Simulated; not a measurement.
# MgRe2: one candidate structure

Where does MgRe2 go from the start given, CaC2 type (I4/mmm, No. 139)?

Program: an electronic-structure code. Level of theory: DFT PBE, scalar-relativistic, plane waves, PAW. These are calculated values, not measurements.

**1. The structure to begin with**

Symmetry: I4/mmm, No. 139, tetragonal system. Conventional cell: a = 3.933 Å, b = 3.933 Å, c = 6.450 Å, α = 90.00°, β = 90.00°, γ = 90.00°. Around Mg (site symmetry 4/mmm) lie 10 Re at 2.63 to 2.84 Å. Around Re (site symmetry 4mm) lie 1 Re at 1.20 Å.

Structure file:

```cif
data_structure
_symmetry_space_group_name_H-M 'I4/mmm'
_symmetry_Int_Tables_number 139
_cell_length_a 3.9329
_cell_length_b 3.9329
_cell_length_c 6.4504
_cell_angle_alpha 90.000
_cell_angle_beta 90.000
_cell_angle_gamma 90.000
_cell_volume 99.77
loop_
_atom_site_label
_atom_site_type_symbol
_atom_site_symmetry_multiplicity
_atom_site_Wyckoff_symbol
_atom_site_fract_x
_atom_site_fract_y
_atom_site_fract_z
_atom_site_occupancy
Mg1 Mg 2 a 0.00000 0.00000 0.00000 1
Re1 Re 4 e 0.50000 0.50000 0.09300 1
```

**2. Quick check of gap, pressure and forces**

Contents of input.yaml:

```yaml
crystal:
  lattice:
    - [-1.9664675281, 1.9664675281, 3.2252089535]
    - [1.9664675281, -1.9664675281, 3.2252089535]
    - [1.9664675281, 1.9664675281, -3.2252089535]
  atoms:
    - { symbol: Mg, position: [0.0, 0.0, 0.0] }
    - { symbol: Re, position: [0.593, 0.593, 0.0] }
    - { symbol: Re, position: [0.407, 0.407, 0.0] }
basis:
  ecutwfc: 420
kpoints:
  mp_grid: { grid: [6, 6, 6] }
hamiltonian:
  xc: pbe
scf:
  occupations: { method: gaussian, width: 0.1 }
  lower_state_search: "off"
output:
  forces: true
  stress: true
  eigenvalues: true
```

Run with:

```
$ dft run input.yaml --threads 1 --pin off --max-ram 2560MiB --backend cpu --events-out ev --progress --plain --runs-dir out
```

What it wrote (excerpt; [...] marks lines left out):

```text
Warning: RAYON_NUM_THREADS=1 ignored (pool sized by the plan → 1); use --threads N
[...]
Pseudopotentials: kind: paw
Pseudopotential: Mg, paw, valence charge 10, recommended cutoff 420 eV (normal), Mg.paw
Pseudopotential: Re, paw, valence charge 15, recommended cutoff 420 eV (normal), Re.paw
Functional definition: PBE
[...]
Crystal: 3 atoms, lattice volume = 49.887 Å³
Basis set: ecut = 420 eV, 967 PW (Γ), exchange–correlation on 60×60×60 points (8 copies of the dense FFT grid, shifted against one another)
Bands: 24, of which v1, the nominal top of the filled ones, is band 20 counted from 1 (19 counted from 0)
Symmetry: 16 space group operations
Space group: I4/mmm (ITA 139), of the structure as read, at distance tolerance 3.7e-5 Å
[...]
SCF converged after 11 iterations
Free energy (F): -23540.871335 eV
[...]
E sigma→0 (E₀):  -23540.865900 eV
Entropy (-TS):   -0.010869 eV (-3.623 meV/atom)
Fermi energy:    18.174661 eV
[...]
--- Forces (eV/Å), atoms counted from 1 ---
  atom   1  Mg    -0.00000000     0.00000000     0.00000000
  atom   2  Re     0.00000000     0.00000000   558.89441661
  atom   3  Re     0.00000000    -0.00000000  -558.89441661
[...]
--- Stress (GPa, compression-positive) ---
       27.709732       0.000000      -0.000000
        0.000000      27.709732       0.000000
        0.000000       0.000000    2181.777976
  P = ⅓ Tr σ = 745.7325 GPa (7457.325 kbar)
--- Band table (eV; the first three rows and the last of 30) ---
[... band rows left out ...]
[...]
```

Run time: 6 s. Hardware: 1 thread of Arm Neoverse V1, shared host; peak memory 0.32 GiB.

From the probe: pressure 745.7 GPa, largest force 558.89 eV/Å, gap on this mesh none (metal). With stress or forces this large, a rough relaxation on a coarse mesh goes ahead of the careful one.

[end of part 1 of 3]
